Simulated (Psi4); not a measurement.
**CH3I (SMILES CI): HF/def2-TZVPD (core potential, sweep point 5)**

What is the vertical singlet–triplet gap of CH3I at HF/def2-TZVPD (core potential, sweep point 5)? 

The calculation is run with Psi4 1.11.

4 further runs of the same task are left out: 4 set aside as unsound or not needed.

## Step 1: Starting point

CH3I has 5 atoms, charge 0, and is taken as a singlet. As SMILES, `CI`. The coordinates come from a PBE0-D4/def2-TZVP relaxation.

Bond lengths: C1–I2 2.129 Å, C1–H3 1.086 Å, C1–H4 1.086 Å, C1–H5 1.086 Å. Angles: I2–C1–H3 107.7°, I2–C1–H4 107.7°, I2–C1–H5 107.7°, H3–C1–H4 111.2°, H3–C1–H5 111.2°, H4–C1–H5 111.2°.

## Step 2: The energy at HF/def2-TZVPD (core potential, sweep point 5)

calc.dat

```
memory 1.6 GB

molecule molecule1 {
  0 1
  C     -0.044100    -0.162730     0.153180
  I      0.368060     1.358130    -1.278460
  H      0.760650    -0.889590     0.103440
  H     -0.088230     0.307420     1.130650
  H     -0.996380    -0.613220    -0.108810
  symmetry c1
}

set {
  basis         def2-TZVPD
  puream        true
  scf_type      pk
  d_convergence 1e-06
  e_convergence 1e-06
}

energy("scf")
```

Launch:

```bash
$ psi4 calc.dat calc.out -n 1
```

calc.out:

```text
[...]
    !!!  WARNING: ECP capability is in beta. Please check occupations closely.  !!!
[...]
  Running in c1 symmetry.
[...]
  Nuclear repulsion =   61.822912910671484
[...]
  Multiplicity = 1
[...]
  Nalpha       = 17
  Nbeta        = 17
[...]
    Number of basis functions: 123
[...]
   @RHF iter   1:  -336.01819818907512   -2.62832e+00   6.12684e-03 ADIIS/DIIS
[...]
   @RHF iter   9:  -336.28905792751527   -3.93304e-08   2.29046e-07 DIIS
[...]
    Orbital Energies [Eh]
    ---------------------
    Doubly Occupied:
       1A    -11.280553     2A     -7.726938     3A     -5.580991
       4A     -5.572183     5A     -5.572183     6A     -2.277035
       7A     -2.272569     8A     -2.272569     9A     -2.262704
      10A     -2.262704    11A     -1.001415    12A     -0.838675
      13A     -0.605120    14A     -0.605117    15A     -0.464555
      16A     -0.361617    17A     -0.361617
[...]
  @RHF Final Energy:  -336.28905792751527
   => Energetics <=
    Nuclear Repulsion Energy =             61.8229129106714836
    One-Electron Energy =                -693.5868593643897384
    Two-Electron Energy =                 295.4748885262030171
    Total Energy =                       -336.2890579275152731
[...]
 Multipole Moments:
 ------------------------------------------------------------------------------------
     Multipole            Electronic (a.u.)      Nuclear  (a.u.)        Total (a.u.)
 ------------------------------------------------------------------------------------
 L = 1.  Multiply by 2.5417464519 to convert [e a0] to [Debye]
 Dipole X            :          4.3326806           -4.4814188           -0.1487382
 Dipole Y            :         15.9874348          -16.5362928           -0.5488580
 Dipole Z            :        -15.0495869           15.5662439            0.5166570
 Magnitude           :                                                    0.7683115
[...]
```

It took 8.7 s on 1 thread of Intel Xeon at 2.70GHz, shared host; peak memory 0.64 GiB.

## Step 3: The triplet

ch3i.inp

```
memory 1600 mb

molecule {
  0 3
  C     -0.044100    -0.162730     0.153180
  I      0.368060     1.358130    -1.278460
  H      0.760650    -0.889590     0.103440
  H     -0.088230     0.307420     1.130650
  H     -0.996380    -0.613220    -0.108810
  symmetry c1
}

set {
  basis def2-TZVPD
  reference uhf
  puream true
  scf_type pk
  d_convergence 1e-06
  e_convergence 1e-06
  maxiter 100
}

energy('scf')
```

Launch:

```bash
$ psi4 -i ch3i.inp -o ch3i.out -n 1
```

ch3i.out:

```text
[...]
    !!!  WARNING: ECP capability is in beta. Please check occupations closely.  !!!
[...]
  Running in c1 symmetry.
[...]
  Nuclear repulsion =   61.822912910671484
[...]
  Multiplicity = 3
[...]
  Nalpha       = 18
  Nbeta        = 16
[...]
    Number of basis functions: 123
[...]
   @UHF iter   1:  -335.84819205436668   -2.45831e+00   6.13783e-03 ADIIS/DIIS
[...]
   @UHF iter  11:  -336.13495425549218   -4.77026e-08   5.33135e-07 DIIS
[...]
   @S^2 Observed:                2.023344875E+00
[...]
    Orbital Energies [Eh]
    ---------------------
    Alpha Occupied:
       1A    -11.215677     2A     -7.780687     3A     -5.641370
       4A     -5.624749     5A     -5.619173     6A     -2.334371
       7A     -2.328937     8A     -2.324211     9A     -2.313256
      10A     -2.311400    11A     -1.027078    12A     -0.890543
      13A     -0.588668    14A     -0.579395    15A     -0.530089
      16A     -0.463920    17A     -0.407341    18A     -0.201967
    Alpha Virtual:
      19A      0.051693    20A      0.055229    21A      0.056131
      22A      0.079552    23A      0.127559    24A      0.141877
      25A      0.143814    26A      0.158871    27A      0.165244
[...]
  @UHF Final Energy:  -336.13495425549218
   => Energetics <=
    Nuclear Repulsion Energy =             61.8229129106714836
    One-Electron Energy =                -692.6586638998533090
    Two-Electron Energy =                 294.7007967336896854
    Total Energy =                       -336.1349542554921754
  UHF NO Occupations:
  HONO-2 :   16  A 1.9940234
  HONO-1 :   17  A 1.0000000
[...]
 Multipole Moments:
 ------------------------------------------------------------------------------------
     Multipole            Electronic (a.u.)      Nuclear  (a.u.)        Total (a.u.)
 ------------------------------------------------------------------------------------
 L = 1.  Multiply by 2.5417464519 to convert [e a0] to [Debye]
 Dipole X            :          4.4347957           -4.4814188           -0.0466231
 Dipole Y            :         16.3620473          -16.5362928           -0.1742455
 Dipole Z            :        -15.4018326           15.5662439            0.1644114
 Magnitude           :                                                    0.2440621
[...]
```

It took 10 s on 1 thread of Intel Xeon at 2.70GHz, shared host; peak memory 0.63 GiB.

## Step 4: What came out

At HF/def2-TZVPD (core potential, sweep point 5):

| quantity | value |
| --- | --- |
| singlet: total energy | -336.28906 Eh |
| singlet: dipole moment | 1.95 D |
| singlet: HOMO energy | -9.84 eV |
| singlet: LUMO energy | 1.16 eV |
| singlet: HOMO–LUMO gap | 11.00 eV |
| triplet: total energy | -336.13495 Eh |
| triplet: dipole moment | 0.62 D |
| triplet: HOMO energy (highest over α and β) | -5.50 eV |
| triplet: LUMO energy (lowest over α and β) | -1.39 eV |
| triplet: ⟨S²⟩ | 2.023 |
| vertical energy of the triplet above the singlet | 4.193 eV |

**Reading.** At this shape the triplet lies 4.19 eV (405 kJ/mol) above the singlet.
